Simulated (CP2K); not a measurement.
# SiNH4SO (SMILES N[SiH](O)[S]) at PM3

Aim: the energy change on altering one bond length of SiNH4SO at PM3, from 2 runs. 

The results are computed with CP2K 2026.2.

4 further runs of the same task are left out: 3 that didn't finish, 1 set aside as unsound or not needed.

## Step 1: The molecule

SiNH4SO: 8 atoms, total charge 0, spin state doublet. SMILES: `N[SiH](O)[S]`. The shape is that of a GFN2-xTB optimisation. This is one conformer, not always the lowest.

Bond lengths: N1–Si2 1.714 Å, Si2–O3 1.620 Å, Si2–S4 2.148 Å, N1–H5 1.007 Å, N1–H6 1.005 Å, Si2–H7 1.451 Å, O3–H8 0.953 Å. Angles: N1–Si2–O3 103.4°, N1–Si2–S4 112.8°, O3–Si2–S4 110.2°, N1–Si2–H7 110.2°, O3–Si2–H7 113.5°, S4–Si2–H7 106.8°, Si2–N1–H5 118.7°, Si2–N1–H6 120.3°, Si2–O3–H8 121.5°, H5–N1–H6 111.3°.

## Step 2: The energy at PM3

Input file mol.inp:

```
&GLOBAL
   PROJECT_NAME mol
   RUN_TYPE ENERGY
   PRINT_LEVEL MEDIUM
&END GLOBAL

&FORCE_EVAL
   METHOD QS
   &DFT
      MULTIPLICITY 2
      UKS T
      &QS
         METHOD PM3
         EPS_DEFAULT 1.0E-10
         &SE
            &COULOMB
               CUTOFF [angstrom] 50
               RC_RANGE [angstrom] 0
            &END COULOMB
            &EXCHANGE
               CUTOFF [angstrom] 50
               RC_RANGE [angstrom] 0
            &END EXCHANGE
         &END SE
      &END QS
      &POISSON
         PERIODIC NONE
         POISSON_SOLVER ANALYTIC
      &END POISSON
      &SCF
         SCF_GUESS ATOMIC
         EPS_SCF 1.0E-06
         MAX_SCF 30
         &OT
            MINIMIZER DIIS
            PRECONDITIONER FULL_ALL
         &END OT
         &OUTER_SCF
            EPS_SCF 1.0E-06
            MAX_SCF 8
         &END OUTER_SCF
      &END SCF
      &PRINT
         &MOMENTS
            PERIODIC F
            REFERENCE COM
            MAX_MOMENT 1
         &END MOMENTS
         &MO_CUBES
            NLUMO 1
            NHOMO -1
            WRITE_CUBE F
         &END MO_CUBES
         &HIRSHFELD OFF
         &END HIRSHFELD
      &END PRINT
   &END DFT
   &SUBSYS
      &CELL
         ABC 12.9 13 13.7
         PERIODIC NONE
      &END CELL
      &COORD
         UNIT bohr
         N     -0.7587628     1.1007277     2.1643789
         Si    -0.4377740    -0.3533977    -0.7122945
         O      1.9600239    -2.2123780    -0.3055309
         S      0.3088568     2.2640431    -3.7237809
         H      0.7660005     1.2391123     3.2932257
         H     -1.8969827     2.6096929     2.3536161
         H     -2.7487578    -1.6764327    -1.3689743
         H      2.8074149    -2.9713865    -1.7006401
      &END COORD
      &TOPOLOGY
         &CENTER_COORDINATES
         &END CENTER_COORDINATES
      &END TOPOLOGY
   &END SUBSYS
&END FORCE_EVAL
```

On the command line:

```bash
$ OMP_NUM_THREADS=1 cp2k.psmp -i mol.inp > mol.out 2>&1
```

The log of the run:

```text
CP2K| version string:                                       CP2K version 2026.2
[...]
 GLOBAL| Method name                                                        CP2K
[...]
 GLOBAL| Run type                                                         ENERGY
[...]
                             - Atoms:                                          8
[...]
                             - Spherical basis functions:                     20
[...]
 Number of electrons:                                                         13
[...]
     1 OT DIIS     0.15E+00    0.0     0.17417239       -24.8222845620 -2.48E+01
[...]
    21 OT DIIS     0.15E+00    0.0     0.00000056       -28.5599012079 -2.62E-10
  *** SCF run converged in    21 steps ***
  Core-core repulsion energy [eV]:                           1317.92393205891221
  Core Hamiltonian energy [eV]:                             -1237.61088084213156
  Two-electron integral energy [eV]:                        -1714.93497177884751
  Electronic energy [eV]:                                   -2095.07836673155543
  Total energy [eV]:                                         -777.15443467264322
  Atomic reference energy [eV]:                               774.59112207034195
  Heat of formation [kcal/mol]:                               -59.11139755686087
[...]
 SE_DIPOLE| Moment [Debye]          0.38470608       0.98328816      -1.30812624
 SE_DIPOLE| Derivative [a.u.]       0.00000000       0.00000000       0.00000000
 *** WARNING in qs_scf_post_se.F:140 :: Printing of MO cube files not ***
 *** implemented for Semi-Empirical method.                           ***
 ENERGY| Total FORCE_EVAL ( QS ) energy [hartree]            -28.559901207868780
[...]
```

Wall time 1.8 s (1 thread of Arm Neoverse N1, shared host); peak memory 0.14 GiB.

## Step 3: The distorted shape at the same level

Input file job.inp:

```
&FORCE_EVAL
   METHOD Quickstep
   &DFT
      CHARGE 0
      MULTIPLICITY 2
      UKS T
      &QS
         METHOD PM3
         EPS_DEFAULT 1.0E-10
         &SE
            &COULOMB
               CUTOFF [angstrom] 50
               RC_RANGE [angstrom] 0
            &END
            &EXCHANGE
               CUTOFF [angstrom] 50
               RC_RANGE [angstrom] 0
            &END
         &END
      &END
      &POISSON
         PERIODIC NONE
         POISSON_SOLVER ANALYTIC
      &END
      &SCF
         SCF_GUESS ATOMIC
         EPS_SCF 1.0E-06
         MAX_SCF 30
         &OT ON
            MINIMIZER DIIS
            PRECONDITIONER FULL_ALL
         &END
         &OUTER_SCF
            EPS_SCF 1.0E-06
            MAX_SCF 8
         &END
      &END
      &PRINT
         &MOMENTS
            PERIODIC F
            REFERENCE COM
            MAX_MOMENT 1
         &END
         &MO_CUBES
            NLUMO 1
            NHOMO -1
            WRITE_CUBE F
         &END
         &HIRSHFELD OFF
         &END
      &END
   &END
   &SUBSYS
      &CELL
         ABC [angstrom] 12.9 13 13.7
         PERIODIC NONE
      &END
      &COORD
         UNIT bohr
         N     -0.6449692     0.9498689     2.1454590
         Si    -0.3239803    -0.5042564    -0.7312144
         O      2.0738176    -2.3632367    -0.3244509
         S      0.4226505     2.1131843    -3.7427009
         H      0.8797941     1.0882536     3.2743058
         H     -1.8969827     2.6096929     2.3536161
         H     -2.6349642    -1.8272915    -1.3878942
         H      2.9212086    -3.1222452    -1.7195601
      &END
      &TOPOLOGY
         &CENTER_COORDINATES
         &END
      &END
   &END
&END

&GLOBAL
   PROJECT job
   RUN_TYPE ENERGY
   PRINT_LEVEL MEDIUM
&END
```

On the command line:

```bash
$ OMP_NUM_THREADS=1 cp2k.psmp -i job.inp > job.out 2>&1
```

The log of the run:

```text
CP2K| version string:                                       CP2K version 2026.2
[...]
 GLOBAL| Method name                                                        CP2K
[...]
 GLOBAL| Run type                                                         ENERGY
[...]
                             - Atoms:                                          8
[...]
                             - Spherical basis functions:                     20
[...]
 Number of electrons:                                                         13
[...]
     1 OT DIIS     0.15E+00    0.0     0.17247148       -24.8388006379 -2.48E+01
[...]
    22 OT DIIS     0.15E+00    0.0     0.00000048       -28.5522266435 -5.09E-10
  *** SCF run converged in    22 steps ***
  Core-core repulsion energy [eV]:                           1313.09809780908699
  Core Hamiltonian energy [eV]:                             -1237.05137563305743
  Two-electron integral energy [eV]:                        -1705.98464266268115
  Electronic energy [eV]:                                   -2090.04369696439790
  Total energy [eV]:                                         -776.94559915531102
  Atomic reference energy [eV]:                               774.59112207034195
  Heat of formation [kcal/mol]:                               -54.29553573886449
[...]
 SE_DIPOLE| Moment [Debye]          0.38588338       0.95578398      -1.28976383
 SE_DIPOLE| Derivative [a.u.]       0.00000000       0.00000000       0.00000000
 *** WARNING in qs_scf_post_se.F:140 :: Printing of MO cube files not ***
 *** implemented for Semi-Empirical method.                           ***
 ENERGY| Total FORCE_EVAL ( QS ) energy [hartree]            -28.552226643486719
[...]
```

It took 1.7 s on 1 thread of Arm Neoverse N1, shared host; peak memory 0.14 GiB.

## Step 4: Outcome

At PM3:

```
                                                         quantity           value
                                        first shape: total energy    -28.55990 Eh
                                       first shape: dipole moment          1.68 D
                                   first shape: heat of formation  -59.1 kcal/mol
                                    distorted shape: total energy    -28.55223 Eh
                                   distorted shape: dipole moment          1.65 D
                               distorted shape: heat of formation  -54.3 kcal/mol
energy change with the N1–H6 bond stretched from 1.005 to 1.106 Å        0.209 eV
```

In words: With the N1–H6 bond stretched from 1.005 to 1.106 Å the energy rises by 0.21 eV (20.1 kJ/mol). The first shape isn't relaxed at this level, so the change isn't measured from a minimum.
